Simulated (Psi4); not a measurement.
# [Se2]− at UMOHLYP/cc-pV(T+d)Z

What is the energy change on altering one bond length of [Se2]− at UMOHLYP/cc-pV(T+d)Z? 

Program for the calculation: Psi4 1.11.

### Step 1. The molecule

[Se2]− has 2 atoms, charge -1, and is taken as a doublet. The shape comes from GFN2-xTB, which is rough for such elements, and wasn't checked as a minimum.

Bond lengths: Se1–Se2 2.255 Å.

### Step 2. The response to a field at UMOHLYP/cc-pV(T+d)Z

The input, input.dat:

```
memory 1600 mb

molecule mol {
  -1 2
  Se    -1.34981247     1.64581917    -0.09476977
  Se     1.34981247    -1.64581917     0.09476977
  units au
  no_reorient
  no_com
}

set globals {
  basis cc-pV(T+d)Z
  reference uks
  scf_type pk
}

E, wfn = properties("mohlyp", properties=['dipole_polarizabilities'], return_wfn=True)
print_variables()
```

Run with:

```bash
$ psi4 input.dat output.dat -n 1
```

output.dat:

```text
Psi4 1.11 release

   => Loading Basis Set <=

    Name: CC-PV(T+D)Z
    Role: ORBITAL
    Keyword: BASIS

         ---------------------------------------------------------
                                   SCF
                              UKS Reference
                        1 Threads,   1525 MiB Core
         ---------------------------------------------------------

  ==> Geometry <==

    Molecular point group: ci
    Full point group: D_inf_h

    Geometry (in Bohr), charge = -1, multiplicity = 2:

       Center              X                  Y                   Z               Mass
    ------------   -----------------  -----------------  -----------------  -----------------
         SE          -1.349812470000     1.645819170000    -0.094769770000    79.916521800000
         SE           1.349812470000    -1.645819170000     0.094769770000    79.916521800000

  Running in ci symmetry.

  Rotational constants: A = ************  B =      0.08297  C =      0.08297 [cm^-1]
  Rotational constants: A = ************  B =   2487.26247  C =   2487.26247 [MHz]
  Nuclear repulsion =  271.277931020569667

  Charge       = -1
  Multiplicity = 2
  Electrons    = 69
  Nalpha       = 35
  Nbeta        = 34

  ==> Algorithm <==

[... 115 lines left out ...]
   @UKS iter SAD: -4792.59446427702278   -4.79259e+03   0.00000e+00
[... 3 lines left out ...]
   @UKS iter   4: -4797.44511809492724    6.25812e-03   3.23812e-03 ADIIS/DIIS
[... 3 lines left out ...]
   @UKS iter   8: -4797.47173953329002   -7.84009e-06   5.56742e-06 DIIS
[... 11 lines left out ...]
   @Spin Contamination Metric:   2.175525280E-03
[... 3 lines left out ...]
   @S   Observed:                5.000000000E-01
[... 50 lines left out ...]
    One-Electron Energy =               -7243.4018384493738267
[... 3 lines left out ...]
    VV10 Nonlocal Energy =                  0.0000000000000000
[... 26 lines left out ...]
 Dipole Z            :          0.0000000            0.0000000            0.0000000
[... 31 lines left out ...]
    => Dipole polarizabilities <=
[... 19 lines left out ...]
  "DIPOLE POLARIZABILITY XY"    =>     -25.733947113695
[... 3 lines left out ...]
  "DIPOLE POLARIZABILITY YZ"    =>      -1.835934403007
[... 12 lines left out ...]
  "SCF TOTAL ENERGY"            =>   -4797.471739616467
[... 5 lines left out ...]
  Array Variable Map:
  ----------------------------------------------------------------------------
  "MOHLYP DIPOLE"               =>       0.000000000000 ... 0.000000000000 1 by 3
  "SCF DIPOLE"                  =>       0.000000000000 ... 0.000000000000 1 by 3
  "SCF TOTAL ENERGIES"          =>   -4792.594464277023 ... -4797.471739616467 1 by 11

    Psi4 run time: 0:00:28.56
```

It took 29 s on 1 thread of AMD EPYC 9R45 (Zen 5), shared host; peak memory 1.2 GiB.

### Step 3. The distorted shape, same level

The input, run.py:

```python
import psi4

psi4.set_memory(1600000000)
psi4.set_num_threads(1)
psi4.set_output_file('output.dat', False)

geom = psi4.geometry("""
-1 2
Se    -0.772590     0.888113    -0.106339
Se     0.678389    -0.962645     0.099654
no_reorient
no_com
""")

options = {'basis': 'cc-pV(T+d)Z', 'reference': 'uks', 'scf_type': 'pk'}
psi4.set_options(options)

result = psi4.properties("mohlyp", properties=['dipole_polarizabilities'])
print(f'mohlyp energy: {result:.10f} Eh')
for k, v in sorted(psi4.core.scalar_variables().items()):
    print(f'{k:45s} {v:18.10f}')
```

Run with:

```bash
$ python run.py
```

output.dat, shortened:

```text
[...]
  Running in c1 symmetry.
[...]
  Nuclear repulsion =  259.126239523008337
[...]
  Multiplicity = 2
[...]
  Nalpha       = 35
  Nbeta        = 34
[...]
   @UKS iter   3: -4797.45271415592651   -1.99129e+00   2.37825e-03 ADIIS/DIIS
[...]
   @UKS iter   9: -4797.47318247902604   -6.18456e-11   8.58243e-07 DIIS
[...]
   @S^2 Expected:                7.500000000E-01
[...]
```

On the terminal:

```text
mohlyp energy: -4797.4731824790 Eh
CURRENT ENERGY                                  -4797.4731824790
CURRENT REFERENCE ENERGY                        -4797.4731824790
DD SOLVATION ENERGY                                 0.0000000000
DFT FUNCTIONAL TOTAL ENERGY                     -4797.4731824790
DFT TOTAL ENERGY                                -4797.4731824790
DFT VV10 ENERGY                                     0.0000000000
DFT XC ENERGY                                    -168.6223917473
DIPOLE POLARIZABILITY XX                           59.6830693515
DIPOLE POLARIZABILITY XY                          -28.2850800095
DIPOLE POLARIZABILITY XZ                            3.1516250538
DIPOLE POLARIZABILITY YX                          -28.2850761495
DIPOLE POLARIZABILITY YY                           73.6202040975
DIPOLE POLARIZABILITY YZ                           -3.7134343117
DIPOLE POLARIZABILITY ZX                            3.1516189896
DIPOLE POLARIZABILITY ZY                           -3.7134265878
DIPOLE POLARIZABILITY ZZ                           40.6457760436
GRID ELECTRONS ALPHA                               35.0000017144
GRID ELECTRONS BETA                                34.0000016833
GRID ELECTRONS TOTAL                               69.0000033977
NUCLEAR REPULSION ENERGY                          259.1262395230
ONE-ELECTRON ENERGY                             -7218.9051361264
PCM POLARIZATION ENERGY                             0.0000000000
PE ENERGY                                           0.0000000000
SCF ITERATION ENERGY                            -4797.4731824790
SCF ITERATIONS                                      9.0000000000
SCF TOTAL ENERGY                                -4797.4731824790
TWO-ELECTRON ENERGY                              2330.9281058717
XC GRID RADIAL POINTS                              75.0000000000
XC GRID SPHERICAL POINTS                          302.0000000000
XC GRID TOTAL POINTS                            41138.0000000000
```

Run time: 30 s. Hardware: 1 thread of AMD EPYC 9R45 (Zen 5), shared host; peak memory 1.2 GiB.

### Step 4. Outcome

At UMOHLYP/cc-pV(T+d)Z:

| quantity | value |
| --- | --- |
| first shape: total energy | -4797.47174 Eh |
| first shape: HOMO energy (highest over α and β) | 1.66 eV |
| first shape: LUMO energy (lowest over α and β) | 1.72 eV |
| first shape: ⟨S²⟩ | 0.752 |
| first shape: mean static polarisability | 55.5 bohr³ |
| distorted shape: total energy | -4797.47318 Eh |
| distorted shape: HOMO energy (highest over α and β) | 1.44 eV |
| distorted shape: LUMO energy (lowest over α and β) | 1.50 eV |
| distorted shape: ⟨S²⟩ | 0.752 |
| distorted shape: mean static polarisability | 58.0 bohr³ |
| energy change with the Se1–Se2 bond stretched from 2.255 to 2.361 Å | -0.039 eV |

In words: With the Se1–Se2 bond stretched from 2.255 to 2.361 Å the energy falls by 0.04 eV (0.9 kcal/mol). The first shape isn't relaxed at this level, so the change isn't measured from a minimum. The HOMO of this anion lies above zero, so its frontier levels hang on the basis. The HOMO (first shape) lies at positive energy, 1.66 eV, as semi-local functionals often give for anions: either the electron is unbound or self-interaction and a compact basis push the level up; values depend on the basis. The HOMO (distorted shape) lies at positive energy, 1.44 eV, as semi-local functionals often give for anions: either the electron is unbound or self-interaction and a compact basis push the level up; values depend on the basis.
